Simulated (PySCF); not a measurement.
# AsSe with other numerical set-ups

Which parts of the numerical set-up matter for AsSe? Each run edits the base script.

The runs use PySCF 2.14.0; method and basis as typed in the scripts.

1 further run of the same task is left out (it didn't finish).

## Step 1: The system as given

AsSe: 2 atoms, charge 0, spin multiplicity 2.

Bond lengths: As1–Se2 2.405 Å.

## Step 2: Base script

File input.py:

```python
from pyscf import gto, scf
from pyscf.geomopt.geometric_solver import optimize

mol = gto.M(
    atom='As 0 0 0; Se 0 0 2.405',
    basis='sbkjc',
    ecp={'As': 'sbkjc', 'Se': 'sbkjc'},
    charge=0,
    spin=1,
    verbose=4,
)
mf = scf.ROHF(mol)
mf = mf.density_fit(auxbasis='def2-universal-jkfit')
mf.kernel()
mol_eq = optimize(mf, maxsteps=30)
print('optimised geometry (angstrom)')
print(mol_eq.tostring('raw'))
print('orbital energies (hartree):', mf.mo_energy[..., max(0, mol.nelec[1]-3):mol.nelec[0]+3].round(4))
```

Launch:

```console
$ OMP_NUM_THREADS=1 python input.py
```

Its log is not repeated here.

It gives: at the starting geometry E(SCF) = -15.149787 Eh, 14 cycles, optimised bond 2.205 Å in 3 steps; the optimisation lowers the energy by 0.343 eV.

## Step 3: Sto-3g (core potential off)

Edit 1 changes basis set: sbkjc → sto-3g; core potential: on → off. The core potential changes with it: totals don't compare.

input.py, as its differences from that of step 2:

```diff
@@ -5,4 +5,3 @@
     atom='As 0 0 0; Se 0 0 2.405',
-    basis='sbkjc',
-    ecp={'As': 'sbkjc', 'Se': 'sbkjc'},
+    basis='sto-3g',
     charge=0,
```

Launch:

```console
$ OMP_NUM_THREADS=1 python input.py
```

The log of the run:

```text
[lines on the frontier levels of each cycle are left out]
PySCF version 2.14.0

[INPUT] verbose = 4
[INPUT] num. atoms = 2
[INPUT] num. electrons = 67
[INPUT] charge = 0
[INPUT] spin (= nelec alpha-beta = 2S) = 1
[INPUT] symmetry False subgroup None
[INPUT] Mole.unit = angstrom
[INPUT] Symbol           X                Y                Z      unit          X                Y                Z       unit  Magmom
[INPUT]  1 As     0.000000000000   0.000000000000   0.000000000000 AA    0.000000000000   0.000000000000   0.000000000000 Bohr   0.0
[INPUT]  2 Se     0.000000000000   0.000000000000   2.405000000000 AA    0.000000000000   0.000000000000   4.544791329579 Bohr   0.0

nuclear repulsion = 246.876021061223
number of shells = 16
number of NR pGTOs = 108
number of NR cGTOs = 36
basis = sto-3g
ecp = {}

******** <class 'pyscf.df.df_jk.DFROHF'> ********
method = DFROHF
initial guess = minao
damping factor = 0
level_shift factor = 0
DIIS = <class 'pyscf.scf.diis.CDIIS'>
diis_start_cycle = 1
diis_space = 8
diis_damp = 0
SCF conv_tol = 1e-09
SCF conv_tol_grad = None
SCF max_cycles = 50
direct_scf = False
num. doubly occ = 33  num. singly occ = 1
Set gradient conv threshold to 3.16228e-05
******** <class 'pyscf.df.df.DF'> ********
auxbasis = def2-universal-jkfit
init E= -4575.99002758505

cycle= 1 E= -4582.70239319145  delta_E= -6.71  |g|= 0.376  |ddm|= 1.66
cycle= 2 E= -4582.52990368467  delta_E= 0.172  |g|= 0.643  |ddm|= 1.46
cycle= 3 E= -4582.77812676707  delta_E= -0.248  |g|= 0.0525  |ddm|= 1.03
cycle= 4 E= -4582.78043383302  delta_E= -0.00231  |g|= 0.035  |ddm|= 0.098
cycle= 5 E= -4582.78275627565  delta_E= -0.00232  |g|= 0.0268  |ddm|= 0.139
cycle= 6 E= -4582.78483988573  delta_E= -0.00208  |g|= 0.0156  |ddm|= 0.168
cycle= 7 E= -4582.7852327707  delta_E= -0.000393  |g|= 0.00737  |ddm|= 0.0546
cycle= 8 E= -4582.78499089335  delta_E= 0.000242  |g|= 0.0178  |ddm|= 0.24
cycle= 9 E= -4582.78563192955  delta_E= -0.000641  |g|= 0.00314  |ddm|= 0.151
cycle= 10 E= -4582.78566087356  delta_E= -2.89e-05  |g|= 0.000676  |ddm|= 0.0349
cycle= 11 E= -4582.78566263943  delta_E= -1.77e-06  |g|= 7.01e-05  |ddm|= 0.00618
cycle= 12 E= -4582.78566265061  delta_E= -1.12e-08  |g|= 6.87e-06  |ddm|= 0.000469
cycle= 13 E= -4582.78566265077  delta_E= -1.59e-10  |g|= 1.34e-06  |ddm|= 7.51e-05
Extra cycle  E= -4582.78566265078  delta_E= -5.46e-12  |g|= 8.98e-07  |ddm|= 4.81e-06
converged SCF energy = -4582.78566265078
Create scanner for <class 'pyscf.df.grad.rohf.Gradients'>
Create scanner for <class 'pyscf.df.df_jk.DFROHF'>
input.py

Current date and time:

#|     Arguments passed to driver run_optimizer():      |#
logIni                    <dir>
maxiter                   30
----------------------------------------------------------
Custom engine selected.
Bonds will be generated from interatomic distances less than 1.20 times sum of covalent radii
6 internal coordinates being used (instead of 6 Cartesians)
Internal coordinate system (atoms numbered from 1):
Distance 1-2
Translation-X 1-2
Translation-Y 1-2
Translation-Z 1-2
Rotation-A 1-2
Rotation-B 1-2
Rotation-C 1-2
> ===== Optimization Info: ====
> Job type: Energy minimization
> Maximum number of optimization cycles: 30
> Initial / maximum trust radius (Angstrom): 0.100 / 0.300
> Convergence Criteria:
> Will converge when all 5 criteria are reached:
>  |Delta-E| < 1.00e-06
>  RMS-Grad  < 3.00e-04
>  Max-Grad  < 4.50e-04
>  RMS-Disp  < 1.20e-03
>  Max-Disp  < 1.80e-03
> === End Optimization Info ===

Geometry optimization cycle 1
Cartesian coordinates (Angstrom)
 Atom        New coordinates             dX        dY        dZ
  As   0.000000   0.000000   0.000000    0.000000  0.000000  0.000000
  Se   0.000000   0.000000   2.405000    0.000000  0.000000 -0.000000

WARN: Mole.unit (angstrom) is changed to Bohr

New geometry
   1 As     0.000000000000   0.000000000000   0.000000000000 AA    0.000000000000   0.000000000000   0.000000000000 Bohr
   2 Se     0.000000000000   0.000000000000   2.405000000000 AA    0.000000000000   0.000000000000   4.544791329579 Bohr

******** <class 'pyscf.scf.hf.DFROHF_Scanner'> ********
method = DFROHF_Scanner
initial guess = minao
damping factor = 0
level_shift factor = 0
DIIS = <class 'pyscf.scf.diis.CDIIS'>
diis_start_cycle = 1
diis_space = 8
diis_damp = 0
SCF conv_tol = 1e-09
SCF conv_tol_grad = None
SCF max_cycles = 50
direct_scf = False
num. doubly occ = 33  num. singly occ = 1
Set gradient conv threshold to 3.16228e-05
******** <class 'pyscf.df.df.DF'> ********
auxbasis = def2-universal-jkfit
init E= -4582.78566265078
cycle= 1 E= -4582.78566265078  delta_E= 1.82e-12  |g|= 1.17e-06  |ddm|= 4.39e-06
Extra cycle  E= -4582.78566265078  delta_E= 1.82e-12  |g|= 1.35e-06  |ddm|= 4.08e-06
converged SCF energy = -4582.78566265078

******** <class 'pyscf.grad.rhf.Gradients_Scanner'> for <class 'pyscf.scf.hf.DFROHF_Scanner'> ********
unit = Eh/Bohr
--------------- DFROHF_Scanner gradients ---------------
         x                y                z
0 As    -0.0000000000     0.0000000000    -0.1189289414
1 Se    -0.0000000000     0.0000000000     0.1189289414
----------------------------------------------
cycle 1: E = -4582.78566265  dE = -4582.79  norm(grad) = 0.168191
Step    0 : Gradient = 1.189e-01/1.189e-01 (rms/max) Energy = -4582.7856626508
Hessian Eigenvalues: 5.00000e-02 5.00000e-02 5.00000e-02 ... 5.00000e-02 5.00000e-02 1.14125e-01

Geometry optimization cycle 2
Cartesian coordinates (Angstrom)
 Atom        New coordinates             dX        dY        dZ
  As   0.000000  -0.000000   0.100000    0.000000 -0.000000  0.100000
  Se   0.000000  -0.000000   2.305000    0.000000 -0.000000 -0.100000
New geometry
   1 As     0.000000000000  -0.000000000001   0.100000000003 AA    0.000000000001  -0.000000000001   0.188972612462 Bohr
   2 Se     0.000000000002  -0.000000000003   2.304999999997 AA    0.000000000004  -0.000000000005   4.355818717116 Bohr

******** <class 'pyscf.scf.hf.DFROHF_Scanner'> ********
method = DFROHF_Scanner
initial guess = minao
damping factor = 0
level_shift factor = 0
DIIS = <class 'pyscf.scf.diis.CDIIS'>
diis_start_cycle = 1
diis_space = 8
diis_damp = 0
SCF conv_tol = 1e-09
SCF conv_tol_grad = None
SCF max_cycles = 50
direct_scf = False
num. doubly occ = 33  num. singly occ = 1
Set gradient conv threshold to 3.16228e-05
******** <class 'pyscf.df.df.DF'> ********
auxbasis = def2-universal-jkfit
init E= -4582.8990992098
cycle= 1 E= -4582.8199368523  delta_E= 0.0792  |g|= 0.0294  |ddm|= 0.171
cycle= 2 E= -4582.82070564605  delta_E= -0.000769  |g|= 0.00798  |ddm|= 0.0692
cycle= 3 E= -4582.82084986402  delta_E= -0.000144  |g|= 0.0105  |ddm|= 0.0447
cycle= 4 E= -4582.82092534486  delta_E= -7.55e-05  |g|= 0.00306  |ddm|= 0.0166
cycle= 5 E= -4582.82094571955  delta_E= -2.04e-05  |g|= 0.000713  |ddm|= 0.0165
cycle= 6 E= -4582.82094793368  delta_E= -2.21e-06  |g|= 0.000355  |ddm|= 0.00499
cycle= 7 E= -4582.82094864217  delta_E= -7.08e-07  |g|= 3.98e-05  |ddm|= 0.00449
cycle= 8 E= -4582.82094864481  delta_E= -2.64e-09  |g|= 2.19e-06  |ddm|= 0.00024
cycle= 9 E= -4582.82094864482  delta_E= -5.46e-12  |g|= 1.75e-07  |ddm|= 1.08e-05
Extra cycle  E= -4582.82094864481  delta_E= 7.28e-12  |g|= 6.11e-08  |ddm|= 1.98e-07
converged SCF energy = -4582.82094864481

******** <class 'pyscf.grad.rhf.Gradients_Scanner'> for <class 'pyscf.scf.hf.DFROHF_Scanner'> ********
unit = Eh/Bohr
--------------- DFROHF_Scanner gradients ---------------
         x                y                z
0 As     0.0000000000    -0.0000000000    -0.0589476364
1 Se    -0.0000000000    -0.0000000000     0.0589476364
----------------------------------------------
cycle 2: E = -4582.82094864  dE = -0.035286  norm(grad) = 0.0833645
Step    1 : Displace = 1.000e-01/1.000e-01 (rms/max) Trust = 1.000e-01 (=) Grad = 5.895e-02/5.895e-02 (rms/max) E (change) = -4582.8209486448 (-3.529e-02) Quality = 0.959
Hessian Eigenvalues: 5.00000e-02 5.00000e-02 5.00000e-02 ... 5.00000e-02 5.00000e-02 1.58704e-01

Geometry optimization cycle 3
Cartesian coordinates (Angstrom)
 Atom        New coordinates             dX        dY        dZ
  As  -0.000000   0.000000   0.198277   -0.000000  0.000000  0.098277
  Se  -0.000000   0.000000   2.206723   -0.000000  0.000000 -0.098277
New geometry
   1 As    -0.000000000010   0.000000000010   0.198276682145 AA   -0.000000000019   0.000000000019   0.374688626142 Bohr
   2 Se    -0.000000000002   0.000000000009   2.206723317862 AA   -0.000000000003   0.000000000018   4.170102703451 Bohr

******** <class 'pyscf.scf.hf.DFROHF_Scanner'> ********
method = DFROHF_Scanner
initial guess = minao
damping factor = 0
level_shift factor = 0
DIIS = <class 'pyscf.scf.diis.CDIIS'>
diis_start_cycle = 1
diis_space = 8
diis_damp = 0
SCF conv_tol = 1e-09
SCF conv_tol_grad = None
SCF max_cycles = 50
direct_scf = False
num. doubly occ = 33  num. singly occ = 1
Set gradient conv threshold to 3.16228e-05
******** <class 'pyscf.df.df.DF'> ********
auxbasis = def2-universal-jkfit
init E= -4582.90841435091
cycle= 1 E= -4582.82012459777  delta_E= 0.0883  |g|= 0.035  |ddm|= 0.208
cycle= 2 E= -4582.820946847  delta_E= -0.000822  |g|= 0.00895  |ddm|= 0.0703
cycle= 3 E= -4582.82113262718  delta_E= -0.000186  |g|= 0.0092  |ddm|= 0.042
cycle= 4 E= -4582.82119737174  delta_E= -6.47e-05  |g|= 0.00355  |ddm|= 0.0148
cycle= 5 E= -4582.82123900561  delta_E= -4.16e-05  |g|= 0.00103  |ddm|= 0.0234
cycle= 6 E= -4582.82124423444  delta_E= -5.23e-06  |g|= 0.000327  |ddm|= 0.00971
cycle= 7 E= -4582.82124450428  delta_E= -2.7e-07  |g|= 3.12e-05  |ddm|= 0.00246
cycle= 8 E= -4582.82124450509  delta_E= -8.03e-10  |g|= 1.92e-06  |ddm|= 0.00011
Extra cycle  E= -4582.82124450509  delta_E= -5.46e-12  |g|= 7.69e-07  |ddm|= 4.67e-06
converged SCF energy = -4582.82124450509

******** <class 'pyscf.grad.rhf.Gradients_Scanner'> for <class 'pyscf.scf.hf.DFROHF_Scanner'> ********
unit = Eh/Bohr
--------------- DFROHF_Scanner gradients ---------------
         x                y                z
0 As     0.0000000000    -0.0000000000     0.0739015827
1 Se    -0.0000000000     0.0000000000    -0.0739015827
----------------------------------------------
cycle 3: E = -4582.82124451  dE = -0.00029586  norm(grad) = 0.104513
Step    2 : Displace = 9.828e-02/9.828e-02 (rms/max) Trust = 1.414e-01 (+) Grad = 7.390e-02/7.390e-02 (rms/max) E (change) = -4582.8212445051 (-2.959e-04) Quality = 0.027
Hessian Eigenvalues: 5.00000e-02 5.00000e-02 5.00000e-02 ... 5.00000e-02 5.00000e-02 3.57668e-01

Geometry optimization cycle 4
Cartesian coordinates (Angstrom)
 Atom        New coordinates             dX        dY        dZ
  As  -0.000000   0.000000   0.149138    0.000000 -0.000000 -0.049138
  Se   0.000000   0.000000   2.255862    0.000000 -0.000000  0.049138
New geometry
   1 As    -0.000000000008   0.000000000008   0.149138341075 AA   -0.000000000016   0.000000000016   0.281830619304 Bohr
   2 Se     0.000000000000   0.000000000006   2.255861658931 AA    0.000000000001   0.000000000012   4.262960710286 Bohr

******** <class 'pyscf.scf.hf.DFROHF_Scanner'> ********
method = DFROHF_Scanner
initial guess = minao
damping factor = 0
level_shift factor = 0
DIIS = <class 'pyscf.scf.diis.CDIIS'>
diis_start_cycle = 1
diis_space = 8
diis_damp = 0
SCF conv_tol = 1e-09
SCF conv_tol_grad = None
SCF max_cycles = 50
direct_scf = False
num. doubly occ = 33  num. singly occ = 1
Set gradient conv threshold to 3.16228e-05
******** <class 'pyscf.df.df.DF'> ********
auxbasis = def2-universal-jkfit
init E= -4582.81408938673
cycle= 1 E= -4582.82689875756  delta_E= -0.0128  |g|= 0.0195  |ddm|= 0.112
cycle= 2 E= -4582.82710704801  delta_E= -0.000208  |g|= 0.00558  |ddm|= 0.0339
cycle= 3 E= -4582.82715630733  delta_E= -4.93e-05  |g|= 0.00646  |ddm|= 0.0243
cycle= 4 E= -4582.82718486379  delta_E= -2.86e-05  |g|= 0.00231  |ddm|= 0.00957
cycle= 5 E= -4582.82720060977  delta_E= -1.57e-05  |g|= 0.000755  |ddm|= 0.0142
cycle= 6 E= -4582.82720345481  delta_E= -2.85e-06  |g|= 0.000291  |ddm|= 0.00675
cycle= 7 E= -4582.82720382896  delta_E= -3.74e-07  |g|= 2.91e-05  |ddm|= 0.00306
cycle= 8 E= -4582.82720383095  delta_E= -1.98e-09  |g|= 1.56e-06  |ddm|= 0.000236
cycle= 9 E= -4582.82720383096  delta_E= -1.09e-11  |g|= 2.24e-07  |ddm|= 1.39e-05
Extra cycle  E= -4582.82720383095  delta_E= 2.73e-12  |g|= 8.64e-08  |ddm|= 4.55e-07
converged SCF energy = -4582.82720383095

******** <class 'pyscf.grad.rhf.Gradients_Scanner'> for <class 'pyscf.scf.hf.DFROHF_Scanner'> ********
unit = Eh/Bohr
--------------- DFROHF_Scanner gradients ---------------
         x                y                z
0 As    -0.0000000000     0.0000000000    -0.0049136928
1 Se    -0.0000000000    -0.0000000000     0.0049136928
----------------------------------------------
cycle 4: E = -4582.82720383  dE = -0.00595933  norm(grad) = 0.00694901
Step    3 : Displace = 4.914e-02/4.914e-02 (rms/max) Trust = 4.914e-02 (-) Grad = 4.914e-03/4.914e-03 (rms/max) E (change) = -4582.8272038310 (-5.959e-03) Quality = 0.789
Hessian Eigenvalues: 5.00000e-02 5.00000e-02 5.00000e-02 ... 5.00000e-02 5.00000e-02 4.24386e-01

Geometry optimization cycle 5
Cartesian coordinates (Angstrom)
 Atom        New coordinates             dX        dY        dZ
  As  -0.000000   0.000000   0.152202   -0.000000 -0.000000  0.003064
  Se   0.000000   0.000000   2.252798    0.000000  0.000000 -0.003064
New geometry
   1 As    -0.000000000009   0.000000000007   0.152201842545 AA   -0.000000000016   0.000000000014   0.287619798065 Bohr
   2 Se     0.000000000002   0.000000000007   2.252798157455 AA    0.000000000003   0.000000000013   4.257171531515 Bohr

******** <class 'pyscf.scf.hf.DFROHF_Scanner'> ********
method = DFROHF_Scanner
initial guess = minao
damping factor = 0
level_shift factor = 0
DIIS = <class 'pyscf.scf.diis.CDIIS'>
diis_start_cycle = 1
diis_space = 8
diis_damp = 0
SCF conv_tol = 1e-09
SCF conv_tol_grad = None
SCF max_cycles = 50
direct_scf = False
num. doubly occ = 33  num. singly occ = 1
Set gradient conv threshold to 3.16228e-05
******** <class 'pyscf.df.df.DF'> ********
auxbasis = def2-universal-jkfit
init E= -4582.82886820254
cycle= 1 E= -4582.8272358486  delta_E= 0.00163  |g|= 0.00114  |ddm|= 0.00646
cycle= 2 E= -4582.82723665991  delta_E= -8.11e-07  |g|= 0.00032  |ddm|= 0.00216
cycle= 3 E= -4582.82723686132  delta_E= -2.01e-07  |g|= 0.000377  |ddm|= 0.0015
cycle= 4 E= -4582.82723696625  delta_E= -1.05e-07  |g|= 0.000137  |ddm|= 0.000599
cycle= 5 E= -4582.82723702447  delta_E= -5.82e-08  |g|= 4.2e-05  |ddm|= 0.00088
cycle= 6 E= -4582.82723703375  delta_E= -9.28e-09  |g|= 1.59e-05  |ddm|= 0.000399
cycle= 7 E= -4582.82723703471  delta_E= -9.57e-10  |g|= 1.44e-06  |ddm|= 0.000156
Extra cycle  E= -4582.82723703472  delta_E= -5.46e-12  |g|= 6.35e-07  |ddm|= 2.86e-06
converged SCF energy = -4582.82723703472

******** <class 'pyscf.grad.rhf.Gradients_Scanner'> for <class 'pyscf.scf.hf.DFROHF_Scanner'> ********
unit = Eh/Bohr
--------------- DFROHF_Scanner gradients ---------------
         x                y                z
0 As    -0.0000000000     0.0000000000    -0.0008056814
1 Se    -0.0000000000    -0.0000000000     0.0008056814
----------------------------------------------
cycle 5: E = -4582.82723703  dE = -3.32038e-05  norm(grad) = 0.00113941
Step    4 : Displace = 3.064e-03/3.064e-03 (rms/max) Trust = 6.949e-02 (+) Grad = 8.057e-04/8.057e-04 (rms/max) E (change) = -4582.8272370347 (-3.320e-05) Quality = 1.167
Hessian Eigenvalues: 5.00000e-02 5.00000e-02 5.00000e-02 ... 5.00000e-02 5.00000e-02 3.54801e-01

Geometry optimization cycle 6
Cartesian coordinates (Angstrom)
 Atom        New coordinates             dX        dY        dZ
  As   0.000000  -0.000000   0.152803    0.000000 -0.000000  0.000601
  Se   0.000000   0.000000   2.252197    0.000000  0.000000 -0.000601
New geometry
   1 As     0.000000000001  -0.000000000003   0.152802670042 AA    0.000000000002  -0.000000000006   0.288755197482 Bohr
   2 Se     0.000000000005   0.000000000009   2.252197329956 AA    0.000000000009   0.000000000018   4.256036132094 Bohr

******** <class 'pyscf.scf.hf.DFROHF_Scanner'> ********
method = DFROHF_Scanner
initial guess = minao
damping factor = 0
level_shift factor = 0
DIIS = <class 'pyscf.scf.diis.CDIIS'>
diis_start_cycle = 1
diis_space = 8
diis_damp = 0
SCF conv_tol = 1e-09
SCF conv_tol_grad = None
SCF max_cycles = 50
direct_scf = False
num. doubly occ = 33  num. singly occ = 1
Set gradient conv threshold to 3.16228e-05
******** <class 'pyscf.df.df.DF'> ********
auxbasis = def2-universal-jkfit
init E= -4582.82755074734
cycle= 1 E= -4582.82723789175  delta_E= 0.000313  |g|= 0.000224  |ddm|= 0.00127
cycle= 2 E= -4582.82723792297  delta_E= -3.12e-08  |g|= 6.3e-05  |ddm|= 0.000424
cycle= 3 E= -4582.82723793072  delta_E= -7.75e-09  |g|= 7.41e-05  |ddm|= 0.000294
cycle= 4 E= -4582.82723793476  delta_E= -4.04e-09  |g|= 2.7e-05  |ddm|= 0.000117
cycle= 5 E= -4582.82723793702  delta_E= -2.26e-09  |g|= 8.29e-06  |ddm|= 0.000174
cycle= 6 E= -4582.82723793739  delta_E= -3.67e-10  |g|= 3.14e-06  |ddm|= 7.89e-05
Extra cycle  E= -4582.82723793741  delta_E= -1.82e-11  |g|= 2.06e-06  |ddm|= 9.51e-06
converged SCF energy = -4582.82723793741

******** <class 'pyscf.grad.rhf.Gradients_Scanner'> for <class 'pyscf.scf.hf.DFROHF_Scanner'> ********
unit = Eh/Bohr
--------------- DFROHF_Scanner gradients ---------------
         x                y                z
0 As    -0.0000000000     0.0000000000     0.0000115794
1 Se    -0.0000000000    -0.0000000000    -0.0000115794
----------------------------------------------
cycle 6: E = -4582.82723794  dE = -9.02689e-07  norm(grad) = 1.63758e-05
Step    5 : Displace = 6.008e-04/6.008e-04 (rms/max) Trust = 9.828e-02 (+) Grad = 1.158e-05/1.158e-05 (rms/max) E (change) = -4582.8272379374 (-9.027e-07) Quality = 0.987
Hessian Eigenvalues: 5.00000e-02 5.00000e-02 5.00000e-02 ... 5.00000e-02 5.00000e-02 3.54801e-01
Converged! =D

    #| If this code has benefited your research, please support us by citing: |#
    #| Wang, L.-P.; Song, C.C. (2016) "Geometry optimization made simple with |#
    #| translation and rotation coordinates", J. Chem, Phys. 144, 214108.     |#
    #|                                     |#
optimised geometry (angstrom)
As          0.00000000       -0.00000000        0.15280267
Se          0.00000000        0.00000000        2.25219733
orbital energies (hartree): [-0.2846 -0.2464 -0.2214 -0.0498  0.0836  0.2915]
```

Run time: 8.5 s. Hardware: 1 thread of Arm Neoverse V1, shared host; peak memory 0.18 GiB.

Outcome: at the starting geometry E(SCF) = -4582.785663 Eh, 13 cycles, optimised bond 2.099 Å in 6 steps; the optimisation lowers the energy by 1.131 eV.

Step by step:

| step | energy from step 1 (hartree) |
| --- | --- |
| 1 | 0.000000 |
| 2 | -0.035286 |
| 3 | -0.035582 |
| 4 | -0.041541 |
| 5 | -0.041574 |
| 6 | -0.041575 |

The bond:

| bond | before (Å) | after (Å) | change (Å) |
| --- | --- | --- | --- |
| As1–Se2 | 2.405 | 2.099 | -0.306 |

[end of part 1 of 3]
